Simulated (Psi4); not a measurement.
# Si2H2OF2 (SMILES F[Si]1(F)O[SiH2]1): B3LYP/def2-SVP

Aim: the vertical ionisation energy of Si2H2OF2 at B3LYP/def2-SVP, from 2 runs. 

The calculation is run with Psi4 1.11.

### Step 1. The molecule

Si2H2OF2: 7 atoms, total charge 0, spin state singlet. As SMILES, `F[Si]1(F)O[SiH2]1`. The coordinates come from a PBE0-D4/def2-TZVP relaxation.

Bond lengths: F1–Si2 1.578 Å, Si2–F3 1.578 Å, Si2–O4 1.648 Å, Si2–Si5 2.174 Å, O4–Si5 1.718 Å, Si5–H6 1.482 Å, Si5–H7 1.482 Å. Some angles: F1–Si2–F3 105.1°, F1–Si2–O4 114.7°, F1–Si2–Si5 127.3°, F3–Si2–O4 114.7°, F3–Si2–Si5 127.3°, O4–Si2–Si5 51.2°, Si2–O4–Si5 80.4°, Si2–Si5–O4 48.4°, Si2–Si5–H6 124.7°, Si2–Si5–H7 124.7°.

### Step 2. Energy and gradient at B3LYP/def2-SVP

f2h2osi2.json reads:

```json
{
  "schema_name": "qcschema_input",
  "schema_version": 1,
  "molecule": {
    "schema_name": "qcschema_molecule",
    "schema_version": 2,
    "symbols": ["F", "Si", "F", "O", "Si", "H", "H"],
    "geometry": [0.80162182, -3.04642749, 3.20081811, 0.07162062, -1.938859, 0.52931229, -0.36698481, -4.32369337, -1.20772397, 2.08531278, 0.14720967, -0.60868078, -0.57598852, 2.00046408, -0.43992824, -0.3822916, 4.13623254, 1.36060281, -1.51707213, 2.8965722, -2.92057173],
    "molecular_charge": 0,
    "molecular_multiplicity": 1,
    "fix_symmetry": "c1",
    "fix_com": true,
    "fix_orientation": true
  },
  "driver": "gradient",
  "model": {
    "method": "b3lyp",
    "basis": "def2-SVP"
  },
  "keywords": {
    "puream": true,
    "e_convergence": 1e-09,
    "d_convergence": 1e-08,
    "scf_type": "pk",
    "dft_radial_points": 99,
    "dft_spherical_points": 590,
    "scf_properties": ["WIBERG_LOWDIN_INDICES", "QUADRUPOLE", "MULLIKEN_CHARGES"]
  }
}
```

Command:

```sh
$ psi4 --qcschema f2h2osi2.json -n 1 --memory 2200MB
```

stdout (excerpt; [...] marks lines left out):

```text
[...]
  Running in c1 symmetry.
[...]
  Nuclear repulsion =  309.676526495094549
[...]
  Multiplicity = 1
[...]
  Nalpha       = 28
  Nbeta        = 28
[...]
    Number of basis functions: 88
[...]
   @RKS iter   1:  -854.61757835342848   -1.07364e-01   9.21120e-03 DIIS/ADIIS
[...]
   @RKS iter  12:  -854.86466393350406   -7.95808e-13   8.26270e-09 DIIS
[...]
    Orbital Energies [Eh]
    ---------------------
    Doubly Occupied:
       1A    -66.218251     2A    -66.164290     3A    -24.700774
       4A    -24.700755     5A    -19.147456     6A     -5.377695
       7A     -5.332311     8A     -3.741134     9A     -3.740538
      10A     -3.738458    11A     -3.696060    12A     -3.693386
      13A     -3.692235    14A     -1.202900    15A     -1.180620
      16A     -1.001889    17A     -0.572223    18A     -0.553160
      19A     -0.510687    20A     -0.488491    21A     -0.475916
      22A     -0.447399    23A     -0.441933    24A     -0.436909
      25A     -0.411649    26A     -0.403471    27A     -0.337677
      28A     -0.271431
[...]
  @RKS Final Energy:  -854.86466393350406
   => Energetics <=
    Nuclear Repulsion Energy =            309.6765264950945493
    One-Electron Energy =               -1802.0503979392424299
    Two-Electron Energy =                 695.8444770206747307
    DFT Exchange-Correlation Energy =     -58.3352695100309617
    Empirical Dispersion Energy =           0.0000000000000000
    VV10 Nonlocal Energy =                  0.0000000000000000
    Total Energy =                       -854.8646639335040618
[...]
 Multipole Moments:
 ------------------------------------------------------------------------------------
     Multipole            Electronic (a.u.)      Nuclear  (a.u.)        Total (a.u.)
 ------------------------------------------------------------------------------------
 L = 1.  Multiply by 2.5417464519 to convert [e a0] to [Debye]
 Dipole X            :        -12.2389377           11.6337210           -0.6052167
 Dipole Y            :         57.9377525          -57.2581345            0.6796180
 Dipole Z            :        -12.7961682           12.7598088           -0.0363594
 Magnitude           :                                                    0.9107634
 L = 2.  Multiply by 1.3450342976 to convert [e a0^2] to [Debye ang]
 Quadrupole XX       :        -79.8010829           48.9478604          -30.8532225
 Quadrupole XY       :         28.8443981          -29.2933997           -0.4490016
[...]
  Mulliken Charges: (a.u.)
   Center  Symbol    Alpha    Beta     Spin     Total
       1     F     4.64740  4.64740  0.00000 -0.29480
       2    SI     6.57414  6.57414  0.00000  0.85171
       3     F     4.64741  4.64741  0.00000 -0.29482
       4     O     4.24059  4.24059  0.00000 -0.48119
       5    SI     6.82043  6.82043  0.00000  0.35914
       6     H     0.53501  0.53501  0.00000 -0.07002
       7     H     0.53501  0.53501  0.00000 -0.07002
   Total alpha = 28.00000, Total beta = 28.00000, Total charge =  0.00000
  Wiberg Bond Indices using Orthogonal Lowdin Orbitals:
[...]
  -Total Gradient:
     Atom            X                  Y                   Z
    ------   -----------------  -----------------  -----------------
       1       -0.005377795671     0.008781706762    -0.021725134343
       2        0.009576425897    -0.011550085076     0.000838284915
       3        0.004080738309     0.019089196651     0.013961418210
       4       -0.020340286550    -0.002396910992     0.006087193081
       5        0.010991967522    -0.012006089757     0.000605059738
       6        0.000200415822    -0.001400527284    -0.001183378189
       7        0.000892127185    -0.000615014562     0.001438725768
[...]
```

The result, in JSON:

```text
{
 "driver": "gradient",
 "model": {
  "method": "b3lyp",
  "basis": "def2-SVP"
 },
 "success": true,
 "return_result": [-0.005377795670826517, 0.008781706762121477, -0.021725134342770736, 0.009576425897119739, -0.011550085075506138, 0.0008382849149428453, 0.004080738308664525, 0.019089196650668216, 0.013961418209507775, -0.020340286549967224, -0.00239691099182332, 0.00608719308130877, 0.010991967522013174, -0.0120060897568907, 0.0006050597377520181, 0.00020041582157633627, -0.0014005272837820798, -0.0011833781887802958, 0.0008921271847316392, -0.0006150145619614258, 0.001438725768002705],
 "properties": {
  "calcinfo_nbasis": 88,
  "calcinfo_nmo": 88,
  "calcinfo_nalpha": 28,
  "calcinfo_nbeta": 28,
  "calcinfo_natom": 7,
  "nuclear_repulsion_energy": 309.67652649509455,
  "return_energy": -854.8646639335041,
  "return_gradient": [-0.005377795670826517, 0.008781706762121477, -0.021725134342770736, 0.009576425897119739, -0.011550085075506138, 0.0008382849149428453, 0.004080738308664525, 0.019089196650668216, 0.013961418209507775, -0.020340286549967224, -0.00239691099182332, 0.00608719308130877, 0.010991967522013174, -0.0120060897568907, 0.0006050597377520181, 0.00020041582157633627, -0.0014005272837820798, -0.0011833781887802958, 0.0008921271847316392, -0.0006150145619614258, 0.001438725768002705],
  "scf_one_electron_energy": -1802.0503979392424,
  "scf_two_electron_energy": 695.8444770206747,
  "scf_xc_energy": -58.33526951003096,
  "scf_dipole_moment": [-0.6052167300484648, 0.6796179694106428, -0.036359413848218836],
  "scf_total_energy": -854.8646639335041,
  "scf_total_gradient": [-0.005377795670826517, 0.008781706762121477, -0.021725134342770736, 0.009576425897119739, -0.011550085075506138, 0.0008382849149428453, 0.004080738308664525, 0.019089196650668216, 0.013961418209507775, -0.020340286549967224, -0.00239691099182332, 0.00608719308130877, 0.010991967522013174, -0.0120060897568907, 0.0006050597377520181, 0.00020041582157633627, -0.0014005272837820798, -0.0011833781887802958, 0.0008921271847316392, -0.0006150145619614258, 0.001438725768002705],
  "scf_iterations": 12
 }
}
```

It took 12 s on 1 thread of Intel Xeon 6975P-C (Granite Rapids), shared host; peak memory 1.1 GiB.

### Step 3. The doublet cation: a single-point energy at UB3LYP/def2-SVP

calc.py reads:

```python
import psi4

psi4.set_memory(2200000000)
psi4.set_num_threads(1)
psi4.core.set_output_file('f2h2osi2.out', False)

molecule = psi4.geometry("""
1 2
F      0.424200    -1.612100     1.693800
Si     0.037900    -1.026000     0.280100
F     -0.194200    -2.288000    -0.639100
O      1.103500     0.077900    -0.322100
Si    -0.304800     1.058600    -0.232800
H     -0.202300     2.188800     0.720000
H     -0.802800     1.532800    -1.545500
symmetry c1
""")

psi4.set_options({
    'basis': 'def2-SVP',
    'reference': 'uks',
    'puream': True,
    'e_convergence': 1e-09,
    'd_convergence': 1e-08,
    'scf_type': 'pk',
    'dft_radial_points': 99,
    'dft_spherical_points': 590,
    'maxiter': 100,
})

e_tot, wfn = psi4.energy('b3lyp', return_wfn=True)
print('E =', round(e_tot, 9))
```

Command:

```sh
$ python calc.py
```

f2h2osi2.out (excerpt; [...] marks lines left out):

```text
[...]
  Running in c1 symmetry.
[...]
  Nuclear repulsion =  309.676526440965517
[...]
  Multiplicity = 2
[...]
  Nalpha       = 28
  Nbeta        = 27
[...]
    Number of basis functions: 88
[...]
   @UKS iter   1:  -854.30429349405699    2.05921e-01   8.15563e-03 DIIS/ADIIS
[...]
   @UKS iter  14:  -854.50013578381231   -1.81899e-12   3.79092e-09 DIIS
[...]
   @S^2 Observed:                7.528655815E-01
[...]
    Orbital Energies [Eh]
    ---------------------
    Alpha Occupied:
       1A    -66.487360     2A    -66.431039     3A    -24.922968
       4A    -24.922949     5A    -19.445326     6A     -5.645988
       7A     -5.599462     8A     -4.010170     9A     -4.007918
      10A     -4.007638    11A     -3.965478    12A     -3.960938
      13A     -3.956650    14A     -1.421644    15A     -1.398346
      16A     -1.291338    17A     -0.829369    18A     -0.797745
      19A     -0.734974    20A     -0.729063    21A     -0.697324
      22A     -0.683602    23A     -0.672284    24A     -0.662543
      25A     -0.657236    26A     -0.635862    27A     -0.583919
      28A     -0.564076
    Alpha Virtual:
[...]
  @UKS Final Energy:  -854.50013578381231
   => Energetics <=
    Nuclear Repulsion Energy =            309.6765264409655174
    One-Electron Energy =               -1788.1700424938871947
    Two-Electron Energy =                 682.0405643443050394
    DFT Exchange-Correlation Energy =     -58.0471840751957018
    Empirical Dispersion Energy =           0.0000000000000000
    VV10 Nonlocal Energy =                  0.0000000000000000
    Total Energy =                       -854.5001357838123113
  UHF NO Occupations:
  HONO-2 :   26  A 1.9998558
  HONO-1 :   27  A 1.9989284
[...]
 Multipole Moments:
 ------------------------------------------------------------------------------------
     Multipole            Electronic (a.u.)      Nuclear  (a.u.)        Total (a.u.)
 ------------------------------------------------------------------------------------
 L = 1.  Multiply by 2.5417464519 to convert [e a0] to [Debye]
 Dipole X            :          0.0178155           -1.1641693           -1.1463538
 Dipole Y            :         -5.1123638            7.1914608            2.0790970
 Dipole Z            :          1.4760533           -1.7743852           -0.2983319
 Magnitude           :                                                    2.3928588
[...]
```

On the terminal:

```text
E = -854.500135784
```

Run time: 15 s. Hardware: 1 thread of Intel Xeon 6975P-C (Granite Rapids), shared host; peak memory 1.1 GiB.

### Step 4. Results

At B3LYP/def2-SVP:

| quantity | value |
| --- | --- |
| singlet Si2H2OF2: total energy | -854.86466 Eh |
| singlet Si2H2OF2: dipole moment | 2.31 D |
| singlet Si2H2OF2: HOMO energy | -7.39 eV |
| singlet Si2H2OF2: LUMO energy | -1.47 eV |
| singlet Si2H2OF2: HOMO–LUMO gap | 5.92 eV |
| singlet Si2H2OF2: largest force on an atom | 1.236 eV/Å |
| doublet cation: total energy | -854.50014 Eh |
| doublet cation: HOMO energy (highest over α and β) | -15.35 eV |
| doublet cation: LUMO energy (lowest over α and β) | -12.43 eV |
| doublet cation: ⟨S²⟩ | 0.753 |
| vertical ionisation energy (to the doublet cation) | 9.919 eV |

In words: The vertical ionisation energy comes to 9.92 eV (229 kcal/mol). The largest force (singlet Si2H2OF2) is 1.24 eV/Å: the shape isn't a stationary point for this species at this level. The negative HOMO energy of the first species, 7.39 eV, lies 2.53 eV below that difference.
